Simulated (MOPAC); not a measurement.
**InSiN2H6F (SMILES N[Si](N)(F)[InH2]), step by step**

We compute a geometry optimisation (singlet InSiN2H6F, PM6), then the harmonic vibrations (singlet InSiN2H6F, PM6), then the charge distribution (singlet InSiN2H6F, PM6), then a single-point energy (doublet InSiN2H6F+, PM6), then a structure relaxation (doublet InSiN2H6F+, PM6) of FH6InN2Si. 

The results are computed with MOPAC 23.2.5.

4 further runs of the same task are left out: 2 that didn't finish, 2 set aside as unsound or not needed.

## Step 1: The system as given

The species is InSiN2H6F (11 atoms), meant as a singlet with charge 0. SMILES: `N[Si](N)(F)[InH2]`. Geometry: a GFN2-xTB relaxation, a rough one for these elements and not checked as a minimum. This is one conformer, not always the lowest. The run starts from this shape.

Bond lengths: N1–Si2 1.723 Å, Si2–N3 1.721 Å, Si2–F4 1.639 Å, Si2–In5 2.586 Å, N1–H6 1.008 Å, N1–H7 1.006 Å, N3–H8 1.009 Å, N3–H9 1.009 Å, In5–H10 1.784 Å, In5–H11 1.782 Å. Some angles: N1–Si2–N3 105.3°, N1–Si2–F4 100.7°, N1–Si2–In5 124.2°, N3–Si2–F4 115.2°, N3–Si2–In5 108.6°, F4–Si2–In5 103.1°, Si2–N1–H6 117.8°, Si2–N1–H7 118.8°, Si2–N3–H8 119.2°, Si2–N3–H9 117.7°.

## Step 2: A geometry optimisation at PM6 (run 1)

Input file mol.mop:

```
PM6 GRADIENTS GNORM=0.1 CYCLES=300 EF AUX(PRECISION=6) THREADS=1

N[Si](N)(F)[InH2]
N     -0.929430 +1     1.503590 +1     0.746230 +1
Si     0.158270 +1     0.213030 +1     0.398950 +1
N     -0.458110 +1    -1.144240 +1     1.259200 +1
F      1.560400 +1     0.830270 +1     0.981280 +1
In     0.799160 +1    -0.547040 +1    -1.987930 +1
H     -0.622120 +1     2.443440 +1     0.551510 +1
H     -1.901820 +1     1.394020 +1     0.510820 +1
H     -0.759060 +1    -1.025280 +1     2.215030 +1
H      0.021360 +1    -2.025520 +1     1.150010 +1
H      0.412010 +1     0.383420 +1    -3.460430 +1
H      1.719340 +1    -2.025700 +1    -2.364670 +1
```

Launch:

```console
mopac mol.mop
```

mol.out:

```text
MOPAC v23.2.5
PM6 CALCULATION RESULTS
[...]
 *  GNORM      - EXIT WHEN GRADIENT NORM DROPS BELOW 0.100
[...]
           Empirical Formula: H6 N2 Si F In  =    11 atoms
      MOLECULAR POINT GROUP   :   C1
[...]
 CYCLE:     1 TIME:   0.008 TIME LEFT:  2.00D  GRAD.:    82.596 HEAT: -33.71574
[...]
 CYCLE:   114 TIME:   0.004 TIME LEFT:  2.00D  GRAD.:     0.100 HEAT: -45.10207
[...]
     SCF FIELD WAS ACHIEVED
[...]
          FINAL HEAT OF FORMATION =        -45.10207 KCAL/MOL =    -188.70707 KJ/MOL
          COSMO AREA              =        142.61 SQUARE ANGSTROMS
          COSMO VOLUME            =        133.13 CUBIC ANGSTROMS
          GRADIENT NORM           =          0.09986          =       0.03011 PER ATOM
          IONIZATION POTENTIAL    =          8.393604 EV
          HOMO LUMO ENERGIES (EV) =         -8.394  1.128
          NO. OF FILLED LEVELS    =         15
          MOLECULAR WEIGHT        =        195.9647         POINT GROUP:  C1
[...]
                             CARTESIAN COORDINATES
   1    N       -0.812434591     1.579106672     0.443377012
   2   Si        0.208414733     0.222481943     0.489653365
   3    N       -0.391469697    -1.174028565     1.249877166
   4    F        1.633940507     0.622782356     1.012304886
   5   In        0.730274688    -0.499336253    -1.932178551
   6    H       -0.601937798     2.504263216     0.787704446
   7    H       -1.764732691     1.548162030     0.101866727
   8    H       -1.309096916    -1.294261566     1.650217910
   9    H        0.210546320    -1.932088321     1.552406067
  10    H       -0.499583118    -0.131110439    -3.244707180
  11    H        2.301196739    -1.379276968    -2.290024471
           Empirical Formula: H6 N2 Si F In  =    11 atoms
[...]
              NET ATOMIC CHARGES AND DIPOLE CONTRIBUTIONS
  ATOM NO.   TYPE          CHARGE      No. of ELECS.   s-Pop       p-Pop       d-Pop
    1          N          -0.532870        5.5329     1.47116     4.06171
    2         Si           0.269781        3.7302     1.09280     1.20483     1.43258
    3          N          -0.523863        5.5239     1.47708     4.04678
    4          F          -0.283568        7.2836     1.92825     5.35532
    5         In           0.113630        2.8864     1.14680     1.73957
    6          H           0.240574        0.7594     0.75943
    7          H           0.240138        0.7599     0.75986
    8          H           0.233147        0.7669     0.76685
    9          H           0.241079        0.7589     0.75892
   10          H          -0.003510        1.0035     1.00351
   11          H           0.005461        0.9945     0.99454
 DIPOLE           X         Y         Z       TOTAL
 POINT-CHG.    -2.377    -0.961    -1.411     2.926
 HYBRID        -0.378     0.563     1.842     1.963
 SUM           -2.755    -0.398     0.432     2.817
[...]
 * JOB ENDED NORMALLY *
[...]
```

Wall time 0.53 s (1 thread of Arm Neoverse N1, shared host).

Step by step:

```tsv
step	energy from the first frame kept (eV)	largest force (eV/Å)
0	0.0000	1.6531
5	-0.3994	0.4779
10	-0.4492	0.4855
15	-0.4605	0.0806
20	-0.4674	0.0716
25	-0.4751	0.0727
30	-0.4793	0.0889
35	-0.4852	0.0774
40	-0.4863	0.0150
45	-0.4864	0.0067
50	-0.4865	0.0150
55	-0.4866	0.0105
60	-0.4868	0.0120
65	-0.4876	0.0479
70	-0.4882	0.0111
75	-0.4898	0.0724
80	-0.4915	0.0319
85	-0.4919	0.0936
90	-0.4928	0.0334
95	-0.4932	0.0115
100	-0.4933	0.0131
105	-0.4935	0.0601
110	-0.4937	0.0036
113	-0.4938	0.0021
```

After the run. Bond lengths: N1–Si2 1.698 Å, Si2–N3 1.699 Å, Si2–F4 1.570 Å, Si2–In5 2.580 Å, N1–H6 1.009 Å, N1–H7 1.012 Å, N3–H8 1.008 Å, N3–H9 1.014 Å, In5–H10 1.836 Å, In5–H11 1.836 Å. Some angles: N1–Si2–N3 117.2°, N1–Si2–F4 110.6°, N1–Si2–In5 108.6°, N3–Si2–F4 112.4°, N3–Si2–In5 105.2°, F4–Si2–In5 101.5°, Si2–N1–H6 126.7°, Si2–N1–H7 123.4°, Si2–N3–H8 126.6°, Si2–N3–H9 122.6°.

## Step 3: The harmonic vibrations at PM6 (run 2)

Input file mol.mop:

```
PM6 FORCE THERMO(300,900,200) LET AUX(PRECISION=6) THREADS=1
PM6 frequencies

N     -0.812435 1     1.579107 1     0.443377 1
Si     0.208415 1     0.222482 1     0.489653 1
N     -0.391470 1    -1.174029 1     1.249877 1
F      1.633941 1     0.622782 1     1.012305 1
In     0.730275 1    -0.499336 1    -1.932179 1
H     -0.601938 1     2.504263 1     0.787704 1
H     -1.764733 1     1.548162 1     0.101867 1
H     -1.309097 1    -1.294262 1     1.650218 1
H      0.210546 1    -1.932088 1     1.552406 1
H     -0.499583 1    -0.131110 1    -3.244707 1
H      2.301197 1    -1.379277 1    -2.290024 1
```

Launch:

```console
mopac mol.mop
```

mol.out:

```text
MOPAC v23.2.5
PM6 CALCULATION RESULTS
[...]
           Empirical Formula: H6 N2 Si F In  =    11 atoms
      MOLECULAR POINT GROUP   :   C1
[...]
 DIPOLE           X         Y         Z       TOTAL
 POINT-CHG.    -0.699     1.480     2.426     2.926
 HYBRID        -0.627     0.878    -1.641     1.963
 SUM           -1.326     2.358     0.785     2.817
          GRADIENT NORM =   0.12386
[...]
          ZERO POINT ENERGY      39.635 KCAL/MOL
[...]
 FREQUENCY            42.14         In 5 -- H 10         +38.0% (517.8%)      0.3%
[...]
 FREQUENCY           120.22         N  1 -- Si 2         +24.1% (263.8%)      0.8%
[...]
 FREQUENCY          2788.30         N  3 -- H  9         +66.5% ( 83.2%)     99.1%
[...]
 FREQUENCY          2792.04         N  1 -- H  7         +56.9% ( 77.1%)     98.6%
[...]
 FREQUENCY          2831.30         N  1 -- H  6         +38.7% ( 61.4%)     98.6%
[...]
 FREQUENCY          2837.75         N  3 -- H  8         +44.5% ( 65.7%)     99.1%
[...]
   TEMP. (K)   PARTITION FUNCTION   H.O.F.    ENTHALPY  HEAT CAPACITY ENTROPY
                                   KCAL/MOL   CAL/MOLE    CAL/K/MOL  CAL/K/MOL
 298.00  VIB.     0.6076D+03                  4306.2878    26.1295    27.1875
         ROT.     0.4330D+06                   888.2803     2.9808    28.7719
         INT.     0.2631D+09                  5194.5681    29.1103    55.9595
         TRA.     0.2652D+28                  1480.4672     4.9680    41.7212
         TOT.                      -45.102    6675.0353    34.0783    97.6806
 300.00  VIB.     0.6379D+03                  4358.6484    26.2309    27.3627
         ROT.     0.4374D+06                   894.2419     2.9808    28.7919
[...]
           FORCE CONSTANT IN CARTESIAN COORDINATES (Millidynes/A)
    ATOM   CHEMICAL       X               Y               Z
   NUMBER   SYMBOL  FORCE CONSTANT  FORCE CONSTANT  FORCE CONSTANT
      1       N        8.189508        2.548607        4.033271
      2      Si        7.755188        6.407314        3.681894
      3       N        5.949162        7.796072        1.036858
      4       F        0.733264        1.451042        1.645253
      5      In        4.893983        1.643729        4.079835
      6       H        2.100834        1.087221        2.149340
      7       H        1.885937        1.290241        2.083377
      8       H        1.457811        3.735086        0.141911
      9       H        4.111425        0.818003        0.361748
     10       H        1.385104        0.080348        2.595805
[...]
 * JOB ENDED NORMALLY *
[...]
```

It took 0.37 s on 1 thread of Arm Neoverse N1, shared host.

## Step 4: Energy and one-electron properties at PM6 (run 3)

mol.mop, as its differences from that of step 3:

```diff
@@ -1,3 +1,3 @@
-PM6 FORCE THERMO(300,900,200) LET AUX(PRECISION=6) THREADS=1
-PM6 frequencies
+DISP SUPER 1SCF PM6 THREADS=1 AUX(PRECISION=6)
+job FH6InN2Si
```

Launch:

```console
mopac mol.mop
```

mol.out:

```text
MOPAC v23.2.5
PM6 CALCULATION RESULTS
[...]
           Empirical Formula: H6 N2 Si F In  =    11 atoms
      MOLECULAR POINT GROUP   :   C1
[...]
     SCF FIELD WAS ACHIEVED
[...]
                              SUM =        -45.10208 KCAL/MOL = FINAL HEAT OF FORMATION
          TOTAL ENERGY            =      -1039.92368 EV
          ELECTRONIC ENERGY       =      -2924.11262 EV
          CORE-CORE REPULSION     =       1884.18893 EV
          COSMO AREA              =        142.61 SQUARE ANGSTROMS
          COSMO VOLUME            =        133.13 CUBIC ANGSTROMS
          IONIZATION POTENTIAL    =          8.393585 EV
          HOMO LUMO ENERGIES (EV) =         -8.394  1.128
          NO. OF FILLED LEVELS    =         15
          MOLECULAR WEIGHT        =        195.9647         POINT GROUP:  C1
[...]
                             CARTESIAN COORDINATES
   1    N       -0.812435000     1.579107000     0.443377000
   2   Si        0.208415000     0.222482000     0.489653000
   3    N       -0.391470000    -1.174029000     1.249877000
   4    F        1.633941000     0.622782000     1.012305000
   5   In        0.730275000    -0.499336000    -1.932179000
   6    H       -0.601938000     2.504263000     0.787704000
   7    H       -1.764733000     1.548162000     0.101867000
   8    H       -1.309097000    -1.294262000     1.650218000
   9    H        0.210546000    -1.932088000     1.552406000
  10    H       -0.499583000    -0.131110000    -3.244707000
  11    H        2.301197000    -1.379277000    -2.290024000
           Empirical Formula: H6 N2 Si F In  =    11 atoms
[...]
              NET ATOMIC CHARGES AND DIPOLE CONTRIBUTIONS
  ATOM NO.   TYPE          CHARGE      No. of ELECS.   s-Pop       p-Pop       d-Pop
    1          N          -0.532875        5.5329     1.47116     4.06172
    2         Si           0.269775        3.7302     1.09281     1.20485     1.43257
    3          N          -0.523873        5.5239     1.47708     4.04679
    4          F          -0.283568        7.2836     1.92825     5.35532
    5         In           0.113642        2.8864     1.14681     1.73955
    6          H           0.240574        0.7594     0.75943
    7          H           0.240140        0.7599     0.75986
    8          H           0.233149        0.7669     0.76685
    9          H           0.241079        0.7589     0.75892
   10          H          -0.003513        1.0035     1.00351
   11          H           0.005471        0.9945     0.99453
 DIPOLE           X         Y         Z       TOTAL
 POINT-CHG.    -2.377    -0.961    -1.411     2.926
 HYBRID        -0.378     0.563     1.843     1.964
 SUM           -2.755    -0.398     0.432     2.817
[...]
 * JOB ENDED NORMALLY *
[...]
```

Wall time 0.04 s (1 thread of Arm Neoverse N1, shared host).

Atomic charges (e):

```tsv
atom	program's own
N1	-0.533
Si2	+0.270
N3	-0.524
F4	-0.284
In5	+0.114
H6	+0.241
H7	+0.240
H8	+0.233
H9	+0.241
H10	-0.004
H11	+0.005
```

## Step 5: The doublet cation: a single-point energy at PM6 (run 4)

mol.mop, as its differences from that of step 4:

```diff
@@ -1,3 +1,3 @@
-DISP SUPER 1SCF PM6 THREADS=1 AUX(PRECISION=6)
-job FH6InN2Si
+1scf disp charge=1 doublet uhf pm6 threads=1 aux(precision=6)
+FH6InN2Si
```

Launch:

```console
mopac mol.mop
```

mol.out, cut to the lines that bear on the results:

```text
MOPAC v23.2.5
PM6 CALCULATION RESULTS
[...]
           Empirical Formula: H6 N2 Si F In  =    11 atoms
      MOLECULAR POINT GROUP   :   C1
[...]
     SCF FIELD WAS ACHIEVED
[...]
                              SUM =        137.55387 KCAL/MOL = FINAL HEAT OF FORMATION
          TOTAL ENERGY            =      -1032.00297 EV
          ELECTRONIC ENERGY       =      -2916.19191 EV
          CORE-CORE REPULSION     =       1884.18893 EV
          COSMO AREA              =        142.61 SQUARE ANGSTROMS
          COSMO VOLUME            =        133.13 CUBIC ANGSTROMS
          IONIZATION POTENTIAL    =         13.668908 EV
          ALPHA SOMO LUMO (EV)    =        -13.669 -4.688
          BETA  SOMO LUMO (EV)    =        -14.760 -7.513
          NO. OF ALPHA ELECTRONS  =         15
          NO. OF BETA  ELECTRONS  =         14
          MOLECULAR WEIGHT        =        195.9647         POINT GROUP:  C1
[...]
                             CARTESIAN COORDINATES
   1    N       -0.812435000     1.579107000     0.443377000
[...]
              NET ATOMIC CHARGES AND DIPOLE CONTRIBUTIONS
  ATOM NO.   TYPE          CHARGE      No. of ELECS.   s-Pop       p-Pop       d-Pop
    1          N          -0.514523        5.5145     1.46481     4.04971
    2         Si           0.738546        3.2615     0.90670     1.07680     1.27796
    3          N          -0.518430        5.5184     1.46814     4.05029
    4          F          -0.250656        7.2507     1.93022     5.32044
    5         In           0.221023        2.7790     1.22728     1.55170
    6          H           0.280039        0.7200     0.71996
    7          H           0.266976        0.7330     0.73302
    8          H           0.275774        0.7242     0.72423
    9          H           0.269750        0.7302     0.73025
   10          H           0.111026        0.8890     0.88897
   11          H           0.120475        0.8795     0.87952
 DIPOLE           X         Y         Z       TOTAL
 POINT-CHG.    -3.444    -0.362     0.674     3.528
 HYBRID        -0.057     0.343     1.031     1.088
 SUM           -3.500    -0.019     1.706     3.894
[...]
                    (S**2)  =    0.774402
[...]
 * JOB ENDED NORMALLY *
[...]
```

Wall time 0.1 s (1 thread of Arm Neoverse N1, shared host).

## Step 6: The doublet cation: a geometry optimisation at PM6 (run 5)

Input file fh6inn2si.mop:

```
CYCLES=200 UHF GNORM=0.1 CHARGE=1 EF PM6 AUX(PRECISION=6) T=10M THREADS=1
FH6InN2Si, PM6

N     -0.812435 1     1.579107 1     0.443377 1
Si     0.208415 1     0.222482 1     0.489653 1
N     -0.391470 1    -1.174029 1     1.249877 1
F      1.633941 1     0.622782 1     1.012305 1
In     0.730275 1    -0.499336 1    -1.932179 1
H     -0.601938 1     2.504263 1     0.787704 1
H     -1.764733 1     1.548162 1     0.101867 1
H     -1.309097 1    -1.294262 1     1.650218 1
H      0.210546 1    -1.932088 1     1.552406 1
H     -0.499583 1    -0.131110 1    -3.244707 1
H      2.301197 1    -1.379277 1    -2.290024 1
```

Launch:

```console
mopac fh6inn2si.mop
```

fh6inn2si.out:

```text
MOPAC v23.2.5
PM6 CALCULATION RESULTS

 *  PM6        - The PM6 Hamiltonian to be used
 *  UHF        - UNRESTRICTED HARTREE-FOCK CALCULATION
 *
 *
 *
 *                 CHARGE ON SYSTEM = +1
 *
 *
 *
 *  EF         - USE EF ROUTINE FOR MINIMUM SEARCH
 *  THREADS=1  - MULTI-THREADING NOT USED
 *  CYCLES=    - DO A MAXIMUM OF 200 STEPS
 *  GNORM      - EXIT WHEN GRADIENT NORM DROPS BELOW 0.100
 *  AUX        - OUTPUT AUXILIARY INFORMATION
CYCLES=200 UHF GNORM=0.1 CHARGE=1 EF PM6 AUX(PRECISION=6) T=10M THREADS=1
 FH6InN2Si, PM6

   ATOM   CHEMICAL          X               Y               Z
  NUMBER   SYMBOL      (ANGSTROMS)     (ANGSTROMS)     (ANGSTROMS)

     1       N         -0.81243500  *   1.57910700  *   0.44337700  *
     2      Si          0.20841500  *   0.22248200  *   0.48965300  *
     3       N         -0.39147000  *  -1.17402900  *   1.24987700  *
[... 7 lines of this table left out ...]
    11       H          2.30119700  *  -1.37927700  *  -2.29002400  *

          CARTESIAN COORDINATES

    NO.       ATOM           X           Y           Z

[... 39 lines left out ...]
          EXCESS NUMBER OF OPTIMIZATION CYCLES

          CURRENT VALUE OF GRADIENT NORM =    0.713950

          CURRENT VALUE OF GEOMETRY

 CYCLES=200 UHF GNORM=0.1 CHARGE=1 EF PM6 AUX(PRECISION=6) T=10M THREADS=1
 FH6InN2Si, PM6

  N    -0.67729321 +1   1.52241932 +1   2.02638241 +1
 Si     0.02654113 +1   0.91372688 +1   0.64247336 +1
  N    -0.58130354 +1  -0.51677619 +1  -0.32339528 +1
[... 7 lines of this table left out ...]
  H     2.02528711 +1  -2.56974825 +1  -0.86211489 +1

 *                                                                            *
 *     Error and normal termination messages reported in this calculation     *
 *                                                                            *
 * EXCESS NUMBER OF OPTIMIZATION CYCLES                                       *
 * JOB ENDED NORMALLY                                                         *
 *                                                                            *

 TOTAL JOB TIME:             1.34 SECONDS

 == MOPAC DONE ==
```

Run time: 1.6 s. Hardware: 1 thread of Arm Neoverse N1, shared host.

The run stopped without converging.

## Step 7: Summary of results

| quantity | value |
| --- | --- |
| run 1, PM6: dipole moment | 2.82 D |
| run 1, PM6: HOMO energy | -8.39 eV |
| run 1, PM6: LUMO energy | 1.13 eV |
| run 1, PM6: HOMO–LUMO gap | 9.52 eV |
| run 1, PM6: heat of formation | -45.1 kcal/mol |
| run 2, PM6: lowest harmonic wavenumber | 42 cm⁻¹ |
| run 2, PM6: highest harmonic wavenumber | 2838 cm⁻¹ |
| run 2, PM6: zero-point energy | 165.8 kJ/mol |
| run 3, PM6: total energy | -38.21649 Eh |
| doublet cation, run 4: total energy | -37.92541 Eh |
| doublet cation, run 4: HOMO energy (over α and β) | -13.67 eV |
| doublet cation, run 4: LUMO energy (over α and β) | -7.51 eV |
| doublet cation, run 4: heat of formation | 137.6 kcal/mol |
| doublet cation, run 4: ⟨S²⟩ | 0.774 |
| doublet cation, run 5 | no result (not converged) |
| vertical ionisation energy (to the doublet cation) | 7.921 eV |

**Reading.** The vertical ionisation energy comes to 7.92 eV (764 kJ/mol). The optimisation (run 1, PM6) took 113 steps and changed the energy by -0.494 eV. All 27 modes (run 2, PM6) are real, so the shape is a minimum at this level. 
